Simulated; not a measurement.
# V3Se4: the cost of one run

Method: DFT PBE, scalar-relativistic, plane waves, PAW.

### 1 The starting structure

Symmetry: C2/m, No. 12, monoclinic system. The conventional cell has a = 13.247 Å, b = 3.463 Å, c = 6.204 Å, α = 90.00°, β = 116.19°, γ = 90.00°. V (site symmetry 2/m) is surrounded by 6 Se at 2.52 to 2.58 Å. V (site symmetry m) is surrounded by 6 Se at 2.47 to 2.68 Å. Around Se (site symmetry m) lie 5 V at 2.58 to 2.68 Å. Se (site symmetry m) has 4 V at 2.47 to 2.52 Å as nearest neighbours.

As a file:

```
CELL_PARAMETERS angstrom
6.62350 -1.73150 0.00000
6.62350 1.73150 0.00000
-2.73813 0.00000 5.56707
ATOMIC_POSITIONS crystal
V 0.00000 0.00000 0.00000
V 0.25580 0.25580 0.30700
V 0.74420 0.74420 0.69300
Se 0.63860 0.63860 0.97510
Se 0.36140 0.36140 0.02490
Se 0.10900 0.10900 0.45030
Se 0.89100 0.89100 0.54970
```

The start is a polymorph listed in a database, not an invented cell.

### 2 The guess as it stands, on a coarse mesh

The input, input.yaml:

```yaml
crystal:
  lattice:
    - [6.62349987, -1.73150003, 0.0]
    - [6.62349987, 1.73150003, 0.0]
    - [-2.73813009, 0.0, 5.56707001]
  atoms:
    - { symbol: V, position: [0.0, 0.0, 0.0], spin: -2.0 }
    - { symbol: V, position: [0.25580001, 0.25580001, 0.30700001], spin: -2.0 }
    - { symbol: V, position: [0.74419999, 0.74419999, 0.69299999], spin: -2.0 }
    - { symbol: Se, position: [0.63859999, 0.63859999, 0.97509998] }
    - { symbol: Se, position: [0.36140001, 0.36140001, 0.02490002] }
    - { symbol: Se, position: [0.109, 0.109, 0.45030001] }
    - { symbol: Se, position: [0.891, 0.891, 0.54969999] }
basis:
  ecutwfc: 420
kpoints:
  mp_grid: { grid: [6, 6, 4] }
hamiltonian:
  xc: pbe
scf:
  occupations: { method: gaussian, width: 0.1 }
  lower_state_search: "off"
output:
  forces: true
  stress: true
  eigenvalues: true
  populations: true
magnetization:
  spin_polarized: true
```

Started as:

```
$ dft run input.yaml --threads 4 --pin off --max-ram 8192MiB --backend cpu --events-out ev --progress --plain --runs-dir out
```

What time and memory should one allow on 4 threads of AMD EPYC (Zen 3), shared host?

About 91 s, with a peak of 0.95 GiB.
